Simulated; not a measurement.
# doublet [CdH2]−: levels of theory compared

Wanted: a comparison of 5 runs (U-revPBE/STO-3G, UB3LYP/STO-3G, UBLYP/STO-3G, UCAM-B3LYP/STO-3G, UPBE/STO-3G) of doublet [CdH2]−. 

Program for the calculation: unnamed code.

37 further runs of the same task are left out: 5 that didn't finish, 32 set aside as unsound or not needed.

## 1. The molecule

The species is [CdH2]− (3 atoms), meant as a doublet with charge -1. As SMILES of the parent species, `[H][Cd][H]`. The shape comes from GFN2-xTB, which is rough for such elements, and wasn't checked as a minimum. That shape belongs to the parent species and isn't relaxed for this state.

Bond lengths: Cd1–H2 1.657 Å, Cd1–H3 1.658 Å. Angles: H2–Cd1–H3 180.0°.

## 2. A single-point energy at U-revPBE/STO-3G (run 1)

Contents of job.yaml:

```yaml
crystal:
  periodic: [false, false, false]
  atoms:
    - {symbol: Cd, position_ang: [0.000260, 0.000150, 0.000510]}
    - {symbol: H, position_ang: [-0.017450, -0.021530, 1.657160]}
    - {symbol: H, position_ang: [0.017190, 0.021380, -1.657670]}
basis:
  gaussian:
    orbitals: STO-3G
total_charge: -1
magnetization:
  spin_polarized: true
  initial_magnetization: 1
hamiltonian:
  xc: {name: revPBE}
accuracy: high
```

Run with:

```sh
$ dft run job.yaml --threads 1 --pin off --max-ram 2610MiB --events-out events.jsonl --progress --plain --runs-dir runs
```

The program printed:

```text
Warning: RAYON_NUM_THREADS=1 ignored (pool sized by the plan → 1); use --threads N
Functional definition: revPBE
  name "revPBE"
  parameter kappa = 1.245
  parameter beta = 0.06672455060314922
  exchange = pbe_x(kappa = kappa, mu = beta*pi^2/3)
  correlation = pbe_c(beta = beta)
511 factors; integrals over basis functions are off by at most 5.6e-9 eV
mean field evaluation 1: about -147322.4897 eV, gradient 1.8e1 eV
mean field evaluation 2: about -147323.2736 eV, gradient 1.5e1 eV
mean field evaluation 4: about -147325.2566 eV, gradient 1.1e-1 eV
mean field evaluation 8: about -147325.1657 eV, gradient 3.6e-3 eV
mean field evaluation 16: about -147325.1657 eV, gradient 2.4e-7 eV
mean field evaluation 32: about -147325.2280 eV, gradient 2.7e-1 eV
mean field -147325.16571441 eV, -5414.0999794207 hartree, gradient 1.8e-8 eV, S^2 0.754355; 2 other end points of the search recorded, 0 dependent functions left out
reference -147325.16571654 eV, -5414.0999794987 hartree; 26, 25 occupied and 3, 4 virtual orbitals, 511 factors
Total energy: -147325.16571654 eV, -5414.0999794987 hartree
```

Wall time 14 s (1 thread of Arm Neoverse V1, shared host); peak memory 0.14 GiB.

## 3. A single-point energy at UB3LYP/STO-3G (run 2)

Contents of run.yaml:

```yaml
crystal:
  periodic: [false, false, false]
  atoms:
    - {symbol: Cd, position_ang: [0.000260, 0.000150, 0.000510]}
    - {symbol: H, position_ang: [-0.017450, -0.021530, 1.657160]}
    - {symbol: H, position_ang: [0.017190, 0.021380, -1.657670]}
basis:
  gaussian:
    orbitals: STO-3G
accuracy: high
total_charge: -1
magnetization:
  spin_polarized: true
  initial_magnetization: 1
hamiltonian:
  xc: {name: B3LYP}
```

Run with:

```sh
$ dft run run.yaml --threads 1 --pin off --max-ram 2610MiB --events-out events.jsonl --progress --plain --runs-dir runs
```

The program printed:

```text
Warning: RAYON_NUM_THREADS=1 ignored (pool sized by the plan → 1); use --threads N
Functional definition: B3LYP
  name "B3LYP"
  parameter a0 = 0.2
  parameter ax = 0.72
  parameter ac = 0.81
  exchange = (1 - a0 - ax)*slater_x + ax*b88_x + a0*exact_x
  correlation = (1 - ac)*vwn_rpa_c + ac*lyp_c
511 factors; integrals over basis functions are off by at most 5.6e-9 eV
mean field evaluation 1: about -147333.5634 eV, gradient 1.1e1 eV
mean field evaluation 2: about -147334.1622 eV, gradient 6.6e0 eV
mean field evaluation 4: about -147334.5146 eV, gradient 4.1e-1 eV
mean field evaluation 8: about -147334.5724 eV, gradient 2.1e-2 eV
mean field evaluation 16: about -147334.5724 eV, gradient 8.6e-8 eV
mean field evaluation 32: about -147334.5719 eV, gradient 1.7e-1 eV
mean field -147334.57243857 eV, -5414.4456701575 hartree, gradient 8.4e-8 eV, S^2 0.753809; 2 other end points of the search recorded, 0 dependent functions left out
reference -147334.57246276 eV, -5414.4456710465 hartree; 26, 25 occupied and 3, 4 virtual orbitals, 511 factors
Total energy: -147334.57246276 eV, -5414.4456710465 hartree
```

Wall time 14 s (1 thread of Arm Neoverse V1, shared host); peak memory 0.18 GiB.

## 4. A single-point energy at UBLYP/STO-3G (run 3)

Contents of in.yaml:

```yaml
crystal:
  periodic: [false, false, false]
  atoms:
    - {symbol: Cd, position_ang: [0.000260, 0.000150, 0.000510]}
    - {symbol: H, position_ang: [-0.017450, -0.021530, 1.657160]}
    - {symbol: H, position_ang: [0.017190, 0.021380, -1.657670]}
basis:
  gaussian: {orbitals: STO-3G}
total_charge: -1
magnetization: {spin_polarized: true, initial_magnetization: 1}
hamiltonian: {xc: {name: BLYP}}
accuracy: high
```

Run with:

```sh
$ dft run in.yaml --threads 1 --pin off --max-ram 2610MiB --events-out events.jsonl --progress --plain --runs-dir runs
```

The program printed, cut to the lines that bear on the results:

```text
Warning: RAYON_NUM_THREADS=1 ignored (pool sized by the plan → 1); use --threads N
Functional definition: BLYP
  name "BLYP"
[...]
511 factors; integrals over basis functions are off by at most 5.6e-9 eV
[...]
mean field -147330.71399785 eV, -5414.3038750763 hartree, gradient 6.7e-8 eV, S^2 0.752267; 4 other end points of the search recorded, 0 dependent functions left out
reference -147330.71403089 eV, -5414.3038762904 hartree; 26, 25 occupied and 3, 4 virtual orbitals, 511 factors
Total energy: -147330.71403089 eV, -5414.3038762904 hartree
```

Wall time 24 s (1 thread of Arm Neoverse V1, shared host); peak memory 0.14 GiB.

Run 4 isn't shown in full; the table further down has it.

## 5. The energy at UPBE/STO-3G (run 5)

Edit run.yaml of step 3 so:

```diff
@@ -9,3 +9,2 @@
     orbitals: STO-3G
-accuracy: high
 total_charge: -1
@@ -15,2 +14,3 @@
 hamiltonian:
-  xc: {name: B3LYP}
+  xc: {name: PBE}
+accuracy: high
```

Run with:

```sh
$ dft run run.yaml --threads 1 --pin off --max-ram 2610MiB --events-out events.jsonl --progress --plain --runs-dir runs
```

The program printed:

```text
Warning: RAYON_NUM_THREADS=1 ignored (pool sized by the plan → 1); use --threads N
Functional definition: PBE
  name "PBE"
  parameter kappa = 0.804
  parameter beta = 0.06672455060314922
  exchange = pbe_x(kappa = kappa, mu = beta*pi^2/3)
  correlation = pbe_c(beta = beta)
511 factors; integrals over basis functions are off by at most 5.6e-9 eV
mean field evaluation 1: about -147315.5114 eV, gradient 1.8e1 eV
mean field evaluation 2: about -147316.2583 eV, gradient 1.5e1 eV
mean field evaluation 4: about -147318.2452 eV, gradient 1.1e-1 eV
mean field evaluation 8: about -147318.1538 eV, gradient 3.5e-3 eV
mean field evaluation 16: about -147318.1538 eV, gradient 1.9e-6 eV
mean field evaluation 32: about -147318.1538 eV, gradient 2.8e-8 eV
mean field -147318.15381821 eV, -5413.8422969879 hartree, gradient 8.5e-9 eV, S^2 0.753325; 2 other end points of the search recorded, 0 dependent functions left out
reference -147318.15381991 eV, -5413.8422970506 hartree; 26, 25 occupied and 3, 4 virtual orbitals, 511 factors
Total energy: -147318.15381991 eV, -5413.8422970506 hartree
```

Wall time 15 s (1 thread of Arm Neoverse V1, shared host); peak memory 0.14 GiB.

## 6. All runs side by side

```
run              level   energy (Eh)   ⟨S²⟩  wall time
  1    U-revPBE/STO-3G  -5414.099979  0.754       14 s
  2      UB3LYP/STO-3G  -5414.445671  0.754       14 s
  3       UBLYP/STO-3G  -5414.303876  0.752       24 s
  4  UCAM-B3LYP/STO-3G  -5414.609382  0.755       18 s
  5        UPBE/STO-3G  -5413.842297  0.753       15 s
```

## 7. What came out

| quantity | value |
| --- | --- |
| run 5: total energy | -5413.84230 Eh |
| run 5: ⟨S²⟩ | 0.753 |

In words: Totals of different functionals can't be ranked against each other. In runs 1, 2, 3, 4, 5 the basis is minimal, so the values are rough. In runs 1, 2, 3, 4, 5 relativity is left out where basis or elements ask for it. All runs together took 85 s, the longest 24 s.
